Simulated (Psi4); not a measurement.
# M06-2X/pcseg-0 (sweep point 1) run of [SiF5]− (SMILES F[Si-](F)(F)(F)F), part 2 of 2

Psi4 1.11.

## Step 3: Doublet neutral SiF5

File calc.inp:

```
memory 1.6 GB

molecule {
  0 2
  F     -0.716900    -1.106000     1.023500
  Si     0.000000     0.000000     0.000000
  F     -1.466700     0.583500    -0.396400
  F      0.651500    -1.218400    -0.860200
  F      0.716500     1.105800    -1.024000
  F      0.815500     0.635100     1.257000
  symmetry c1
}

set globals {
  basis                pcseg-0
  reference            uks
  puream               true
  scf_type             pk
  dft_radial_points    99
  dft_spherical_points 590
  maxiter              100
}

energy("m06-2x")
```

Launch:

```bash
$ psi4 calc.inp calc.out -n 1
```

calc.out:

```text
Psi4 1.11 release

   => Loading Basis Set <=

    Name: PCSEG-0
    Role: ORBITAL
    Keyword: BASIS

         ---------------------------------------------------------
                                   SCF
                              UKS Reference
                        1 Threads,   1525 MiB Core
         ---------------------------------------------------------

  ==> Geometry <==

    Molecular point group: c1
    Full point group: C1

    Geometry (in Angstrom), charge = 0, multiplicity = 2:

       Center              X                  Y                   Z               Mass
    ------------   -----------------  -----------------  -----------------  -----------------
         F           -0.716884550243    -1.106000000000     1.023515449757    18.998403162730
         SI           0.000015449757     0.000000000000     0.000015449757    27.976926534650
         F           -1.466684550243     0.583500000000    -0.396384550243    18.998403162730
         F            0.651515449757    -1.218400000000    -0.860184550243    18.998403162730
         F            0.716515449757     1.105800000000    -1.023984550243    18.998403162730
         F            0.815515449757     0.635100000000     1.257015449757    18.998403162730

  Running in c1 symmetry.

  Rotational constants: A =      0.11167  B =      0.09300  C =      0.09297 [cm^-1]
  Rotational constants: A =   3347.67523  B =   2788.00933  C =   2787.25708 [MHz]
  Nuclear repulsion =  371.609766715428236

  Charge       = 0
  Multiplicity = 2
  Electrons    = 59
  Nalpha       = 30
  Nbeta        = 29

  ==> Algorithm <==

  SCF Algorithm Type is PK.
  DIIS enabled.
  MOM disabled.
  Fractional occupation disabled.
  Guess Type is SAD.
  Energy threshold   = 1.00e-06
  Density threshold  = 1.00e-06
  Integral threshold = 1.00e-12

  ==> Primary Basis <==

  Basis Set: PCSEG-0
    Blend: PCSEG-0
    Number of shells: 32
    Number of basis functions: 58
    Number of Cartesian functions: 58
    Spherical Harmonics?: true
    Max angular momentum: 1

  ==> DFT Potential <==

   => LibXC <=

    Version 7.1.2

   => Composite Functional: M06-2X <=

    Deriv               =              1
    GGA                 =           TRUE
    Meta                =           TRUE

    Exchange Hybrid     =           TRUE
    MP2 Hybrid          =          FALSE

   => Exchange Functionals <=

    1.0000   XC_HYB_MGGA_X_M06_2X

   => Exact (HF) Exchange <=

    0.5400               HF

   => Correlation Functionals <=

    1.0000   XC_MGGA_C_M06_2X

   => LibXC Density Thresholds  <==

    XC_MGGA_C_M06_2X:  1.00E-12
    XC_HYB_MGGA_X_M06_2X:  1.00E-15

   => Molecular Quadrature <=

    Radial Scheme          =       TREUTLER
    Pruning Scheme         =           NONE
    Nuclear Scheme         =       TREUTLER

    Blocking Scheme        =         OCTREE
    BS radius alpha        =              1
    Pruning alpha          =              1
    Radial Points          =             99
    Spherical Points       =            590
    Total Points           =         335962
    Total Blocks           =           2485
    Max Points             =            256
    Max Functions          =             54
    Weights Tolerance      =       1.00E-15

  ==> Integral Setup <==

  Using in-core PK algorithm.
   Calculation information:
      Number of atoms:                   6
      Number of AO shells:              32
      Number of primitives:             60
      Number of atomic orbitals:        58
      Number of basis functions:        58

      Integral cutoff                 1.00e-12
      Number of threads:                 1

  Performing in-core PK
  Using 2929232 doubles for integral storage.
  We computed 109984 shell quartets total.
  Whereas there are 139656 unique shell quartets.

  ==> DiskJK: Disk-Based J/K Matrices <==

    J tasked:                  Yes
    K tasked:                  Yes
    wK tasked:                  No
    Memory [MiB]:              176
    Schwarz Cutoff:          1E-12

  Cached 100.0% of DFT collocation blocks in 0.945 [GiB].

  Minimum eigenvalue in the overlap matrix is 4.9898640972E-02.
  Reciprocal condition number of the overlap matrix is 1.5349078309E-02.
    Using symmetric orthogonalization.

  ==> Pre-Iterations <==

  SCF Guess: Superposition of Atomic Densities via on-the-fly atomic UHF (no occupation information).

   -------------------------
    Irrep   Nso     Nmo
   -------------------------
     A         58      58
   -------------------------
    Total      58      58
   -------------------------

  ==> Iterations <==

                        Total Energy        Delta E     RMS |[F,P]|

   @UKS iter SAD:  -786.07287488240104   -7.86073e+02   0.00000e+00
   @UKS iter   1:  -786.70593800219308   -6.33063e-01   7.62220e-03 ADIIS/DIIS
   @UKS iter   2:  -786.73115887908966   -2.52209e-02   7.38176e-03 ADIIS/DIIS
   @UKS iter   3:  -786.78181114533947   -5.06523e-02   5.39605e-04 ADIIS/DIIS
   @UKS iter   4:  -786.78237830625949   -5.67161e-04   3.98939e-04 ADIIS/DIIS
   @UKS iter   5:  -786.78266150036700   -2.83194e-04   1.13783e-04 ADIIS/DIIS
   @UKS iter   6:  -786.78279363555862   -1.32135e-04   1.24547e-04 ADIIS/DIIS
   @UKS iter   7:  -786.78284564552871   -5.20100e-05   4.98014e-05 DIIS
   @UKS iter   8:  -786.78288527144070   -3.96259e-05   1.85346e-05 DIIS
   @UKS iter   9:  -786.78288675058650   -1.47915e-06   1.79754e-05 DIIS
   @UKS iter  10:  -786.78288710997174   -3.59385e-07   4.09750e-06 DIIS
   @UKS iter  11:  -786.78288712934659   -1.93749e-08   3.06716e-06 DIIS
   @UKS iter  12:  -786.78288714985138   -2.05048e-08   8.07747e-07 DIIS
  Energy and wave function converged.

  ==> Post-Iterations <==

   Electrons on quadrature grid:
      Nalpha   =   29.9999976141 ; deviation = -2.386e-06
      Nbeta    =   28.9999981734 ; deviation = -1.827e-06
      Ntotal   =   58.9999957875 ; deviation = -4.213e-06

   @Spin Contamination Metric:   6.867668368E-03
   @S^2 Expected:                7.500000000E-01
   @S^2 Observed:                7.568676684E-01
   @S   Expected:                5.000000000E-01
   @S   Observed:                5.000000000E-01

    Orbital Energies [Eh]
    ---------------------

    Alpha Occupied:

       1A    -67.248500     2A    -25.356913     3A    -25.356625
       4A    -25.339916     5A    -25.334171     6A    -25.269989
       7A     -5.718551     8A     -4.119578     9A     -4.119461
      10A     -4.118703    11A     -1.471994    12A     -1.438370
      13A     -1.420496    14A     -1.404197    15A     -1.360203
      16A     -0.762109    17A     -0.705216    18A     -0.692466
      19A     -0.670950    20A     -0.670441    21A     -0.640341
      22A     -0.619104    23A     -0.608863    24A     -0.600205
      25A     -0.597591    26A     -0.590527    27A     -0.586179
      28A     -0.575291    29A     -0.548851    30A     -0.531703

    Alpha Virtual:

      31A      0.052413    32A      0.144878    33A      0.145577
      34A      0.232248    35A      0.244212    36A      0.574367
      37A      0.586614    38A      0.593764    39A      1.333264
      40A      1.367829    41A      1.388852    42A      1.572425
      43A      1.577884    44A      1.611511    45A      1.675124
      46A      1.760086    47A      1.778264    48A      1.804298
      49A      1.898790    50A      1.923731    51A      1.955375
      52A      1.984077    53A      2.009271    54A      2.104216
      55A      2.160837    56A      2.172115    57A      2.290447
      58A      2.298077

    Beta Occupied:

       1A    -67.248789     2A    -25.347448     3A    -25.347177
       4A    -25.334964     5A    -25.329595     6A    -25.270193
       7A     -5.718682     8A     -4.119841     9A     -4.119746
      10A     -4.118839    11A     -1.449809    12A     -1.404475
      13A     -1.401625    14A     -1.381817    15A     -1.353632
      16A     -0.753090    17A     -0.684695    18A     -0.664278
      19A     -0.663310    20A     -0.620948    21A     -0.600720
      22A     -0.594376    23A     -0.586708    24A     -0.580728
      25A     -0.568488    26A     -0.551922    27A     -0.538954
      28A     -0.524272    29A     -0.484465

    Beta Virtual:

      30A     -0.364057    31A      0.055852    32A      0.148514
      33A      0.156776    34A      0.242069    35A      0.248390
      36A      0.576710    37A      0.588316    38A      0.594736
      39A      1.348767    40A      1.373704    41A      1.391219
      42A      1.590468    43A      1.622080    44A      1.638220
      45A      1.682174    46A      1.784056    47A      1.793543
      48A      1.814509    49A      1.908034    50A      1.966864
      51A      1.977416    52A      2.013405    53A      2.015431
      54A      2.119744    55A      2.164304    56A      2.180455
      57A      2.300749    58A      2.304764

    Final Occupation by Irrep:
              A
    DOCC [    29 ]
    SOCC [     1 ]
    NA   [    30 ]
    NB   [    29 ]

  @UKS Final Energy:  -786.78288714985138

   => Energetics <=

    Nuclear Repulsion Energy =            371.6097667154282362
    One-Electron Energy =               -1832.3124992366047081
    Two-Electron Energy =                 708.8014660063328165
    DFT Exchange-Correlation Energy =     -34.8816206350075504
    Empirical Dispersion Energy =           0.0000000000000000
    VV10 Nonlocal Energy =                  0.0000000000000000
    Total Energy =                       -786.7828871498513763

  UHF NO Occupations:
  HONO-2 :   28  A 1.9994958
  HONO-1 :   29  A 1.9975015
  HONO-0 :   30  A 1.0000000
  LUNO+0 :   31  A 0.0024985
  LUNO+1 :   32  A 0.0005042
  LUNO+2 :   33  A 0.0002966
  LUNO+3 :   34  A 0.0000411

Computation Completed

Properties will be evaluated at   0.000000,   0.000000,   0.000000 [a0]

Properties computed using the SCF density matrix

 Multipole Moments:

 ------------------------------------------------------------------------------------
     Multipole            Electronic (a.u.)      Nuclear  (a.u.)        Total (a.u.)
 ------------------------------------------------------------------------------------

 L = 1.  Multiply by 2.5417464519 to convert [e a0] to [Debye]
 Dipole X            :         -0.1738617            0.0000218           -0.1738399
 Dipole Y            :         -0.1069655           -0.0000000           -0.1069655
 Dipole Z            :         -0.2374056            0.0000218           -0.2373838
 Magnitude           :                                                    0.3130703

 ------------------------------------------------------------------------------------

	total time  =         11 seconds =       0.18 minutes

    Psi4 run time: 0:00:11.05
```

It took 12 s on 1 thread of Intel Xeon 6975P-C (Granite Rapids), shared host; peak memory 1.2 GiB.

## Step 4: Results

The summary covers parts 1 to 2.

Level: M06-2X/pcseg-0 (sweep point 1).

| quantity | value |
| --- | --- |
| singlet [SiF5]−: total energy | -787.08731 Eh |
| singlet [SiF5]−: HOMO energy | -6.71 eV |
| singlet [SiF5]−: LUMO energy | 8.53 eV |
| singlet [SiF5]−: HOMO–LUMO gap (to an unbound level, set by the basis) | 15.24 eV |
| doublet neutral SiF5: total energy | -786.78289 Eh |
| doublet neutral SiF5: dipole moment | 0.80 D |
| doublet neutral SiF5: HOMO energy (highest over α and β) | -13.18 eV |
| doublet neutral SiF5: LUMO energy (lowest over α and β) | -9.91 eV |
| doublet neutral SiF5: ⟨S²⟩ | 0.757 |
| vertical detachment energy (to the doublet neutral) | 8.284 eV |

What this shows: The vertical ionisation energy comes to 8.28 eV (191 kcal/mol). −ε(HOMO) before ionisation, 6.71 eV, is 1.57 eV below this ionisation energy.
